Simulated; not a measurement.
# YTi2Ga4: a trial structure relaxed

Aim: relax YTi2Ga4 from this start, K4ZnP2 type (R-3m, No. 166), and see where it ends.

Computed with an electronic-structure code (DFT PBEsol, scalar-relativistic, plane waves, PAW, unless a step's input says otherwise).

### Step 1. The starting structure

Symmetry: R-3m, No. 166, trigonal system. Conventional cell: a = 4.713 Å, b = 4.713 Å, c = 21.719 Å, α = 90.00°, β = 90.00°, γ = 120.00°. Y (site symmetry -3m) is surrounded by 2 Ti at 1.84 Å. Around Ti (site symmetry 3m) lie 1 Y at 1.84 Å. Ga (site symmetry 3m) is surrounded by 3 Ti at 2.79 Å and 3 Y at 2.98 Å and 3 Ga at 3.10 Å. Around Ga (site symmetry 3m) lie 4 Ti at 2.70 to 2.86 Å.

Coordinates:

```
CELL_PARAMETERS angstrom
2.35651 1.36053 7.23956
-2.35651 1.36053 7.23956
0.00000 -2.72107 7.23956
ATOMIC_POSITIONS crystal
Y 0.00000 0.00000 0.00000
Ti 0.08450 0.08450 0.08450
Ti 0.91550 0.91550 0.91550
Ga 0.38940 0.38940 0.38940
Ga 0.61060 0.61060 0.61060
Ga 0.20860 0.20860 0.20860
Ga 0.79140 0.79140 0.79140
```

### Step 2. A first look at the start

Input file input.yaml:

```yaml
crystal:
  lattice:
    - [2.3565123838, 1.3605330592, 7.239559349]
    - [-2.3565123838, 1.3605330592, 7.239559349]
    - [0.0, -2.7210661183, 7.239559349]
  atoms:
    - { symbol: "Y", position: [0.0, 0.0, 0.0] }
    - { symbol: Ti, position: [0.0845, 0.0845, 0.0845] }
    - { symbol: Ti, position: [0.9155, 0.9155, 0.9155] }
    - { symbol: Ga, position: [0.3894, 0.3894, 0.3894] }
    - { symbol: Ga, position: [0.6106, 0.6106, 0.6106] }
    - { symbol: Ga, position: [0.2086, 0.2086, 0.2086] }
    - { symbol: Ga, position: [0.7914, 0.7914, 0.7914] }
basis:
  ecutwfc: 420
kpoints:
  mp_grid: { grid: [6, 6, 6] }
hamiltonian:
  xc: pbesol
scf:
  occupations: { method: gaussian, width: 0.1 }
  lower_state_search: "off"
output:
  forces: true
  stress: true
  eigenvalues: true
```

Launch:

```
> dft run input.yaml --threads 1 --pin off --max-ram 2560MiB --backend cpu --events-out ev --progress --plain --runs-dir out
```

The program printed, cut to the lines that bear on the results:

```text
[...]
SCF converged after 8 iterations
Free energy (F): -23707.083644 eV
[...]
E sigma→0 (E₀):  -23707.072925 eV
Entropy (-TS):   -0.021438 eV (-3.063 meV/atom)
Fermi energy:    10.191404 eV
[...]
--- Forces (eV/Å), atoms counted from 1 ---
  atom   1  Y     -0.00000000     0.00000000     0.00000000
  atom   2  Ti    -0.00000000     0.00000000    14.06379920
  atom   3  Ti    -0.00000000    -0.00000000   -14.06379920
  atom   4  Ga     0.00000000     0.00000000     0.59789607
  atom   5  Ga     0.00000000    -0.00000000    -0.59789607
  atom   6  Ga     0.00000000     0.00000000     0.51527873
  atom   7  Ga     0.00000000    -0.00000000    -0.51527873
[...]
--- Stress (GPa, compression-positive) ---
       -4.516191      -0.000000       0.000000
       -0.000000      -4.516191       0.000000
        0.000000       0.000000      57.856442
  P = ⅓ Tr σ = 16.2747 GPa (162.747 kbar)
--- Band table (eV; the first three rows and the last of 32) ---
[...]
```

Run time: 29 s. Hardware: 1 thread of Intel Xeon Platinum 8259CL at 2.50GHz (Skylake/Cascade Lake), shared host; peak memory 0.59 GiB.

The probe gives pressure 16.3 GPa, largest force 14.06 eV/Å, gap on this mesh none (metal). Stress or forces are large, so a loose relaxation on a coarse mesh comes first.

(Part 1 of 3 ends here.)
